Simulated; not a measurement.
# Ti2Pt3: what a guessed cell relaxes into

Aim: relax a trial structure of Ti2Pt3 and see where it ends.

Computed with an electronic-structure code (DFT PBE, scalar-relativistic, plane waves, PAW, unless a step's input says otherwise).

## 1. The system as given

The structure is tetragonal, space group P4/mmm (No. 123). The conventional cell has a = 4.220 Å, b = 4.220 Å, c = 5.210 Å, α = 90.00°, β = 90.00°, γ = 90.00°. Ti (site symmetry 4mm) is surrounded by 1 Ti at 2.39 Å and 4 Pt at 2.42 Å. Around Pt (site symmetry mmm) lie 2 Pt at 2.11 Å and 4 Ti at 2.42 Å. Pt (site symmetry 4/mmm) is surrounded by 4 Pt at 2.11 Å.

Coordinates:

```xyz
5
Lattice="4.2202 0.0000 0.0000 0.0000 4.2202 0.0000 0.0000 0.0000 5.2103" Properties=species:S:1:pos:R:3 pbc="T T T"
Ti    0.0000    0.0000    3.7989
Ti    0.0000    0.0000    1.4114
Pt    2.1101    0.0000    2.6052
Pt    0.0000    2.1101    2.6052
Pt    2.1101    2.1101    2.6052
```

A structure generator made this guess: random cell by space group and Wyckoff sites (P4/mmm, No. 123). The dimensions are guesses.

## 2. The guess as it stands, on a coarse mesh

input.yaml

```yaml
crystal:
  lattice:
    - [4.22015741, 0.0, 0.0]
    - [0.0, 4.22015741, 0.0]
    - [0.0, 0.0, 5.21031178]
  atoms:
    - { symbol: Ti, position: [0.0, 0.0, 0.72911622] }
    - { symbol: Ti, position: [0.0, 0.0, 0.27088378] }
    - { symbol: Pt, position: [0.5, 0.0, 0.5] }
    - { symbol: Pt, position: [0.0, 0.5, 0.5] }
    - { symbol: Pt, position: [0.5, 0.5, 0.5] }
basis:
  ecutwfc: 420
kpoints:
  mp_grid: { grid: [4, 4, 4] }
hamiltonian:
  xc: pbe
scf:
  occupations: { method: gaussian, width: 0.1 }
  lower_state_search: "off"
output:
  forces: true
  stress: true
  eigenvalues: true
```

Run with:

```sh
> dft run input.yaml --threads 1 --pin off --max-ram 2560MiB --backend cpu --events-out ev --progress --plain --runs-dir out
```

Log (excerpt; [...] marks lines left out):

```text
Warning: RAYON_NUM_THREADS=1 ignored (pool sized by the plan → 1); use --threads N
[...]
Pseudopotentials: kind: paw
Pseudopotential: Ti, paw, valence charge 12, recommended cutoff 420 eV (normal), Ti.paw
Pseudopotential: Pt, paw, valence charge 18, recommended cutoff 420 eV (normal), Pt.paw
Functional definition: PBE
[...]
Crystal: 5 atoms, lattice volume = 92.794 Å³
Basis set: ecut = 420 eV, 1789 PW (Γ), exchange–correlation on 60×60×72 points (8 copies of the dense FFT grid, shifted against one another)
Bands: 47, of which v1, the nominal top of the filled ones, is band 39 counted from 1 (38 counted from 0)
Symmetry: 16 space group operations
Space group: P4/mmm (ITA 123), of the structure as read, at distance tolerance 4.5e-5 Å
[...]
SCF converged after 11 iterations
Free energy (F): -42554.586413 eV
[...]
E sigma→0 (E₀):  -42554.559947 eV
Entropy (-TS):   -0.052931 eV (-10.586 meV/atom)
Fermi energy:    16.689127 eV
[...]
--- Forces (eV/Å), atoms counted from 1 ---
  atom   1  Ti     0.00000000     0.00000000     4.14234329
  atom   2  Ti     0.00000000     0.00000000    -4.14234329
  atom   3  Pt     0.00000000    -0.00000000     0.00000000
  atom   4  Pt     0.00000000     0.00000000     0.00000000
  atom   5  Pt     0.00000000     0.00000000     0.00000000
[...]
--- Stress (GPa, compression-positive) ---
      135.987029       0.000000       0.000000
        0.000000     135.987029       0.000000
        0.000000       0.000000      19.609712
  P = ⅓ Tr σ = 97.1946 GPa (971.946 kbar)
--- Band table (eV; the first three rows and the last of 18) ---
[...]
```

Run time: 9.6 s. Hardware: 1 thread of Arm Neoverse N1, shared host; peak memory 0.37 GiB.

The probe gives pressure 97.2 GPa, largest force 4.14 eV/Å, gap on this mesh none (metal). A cheap, loose relaxation comes first.

[end of part 1 of 3]
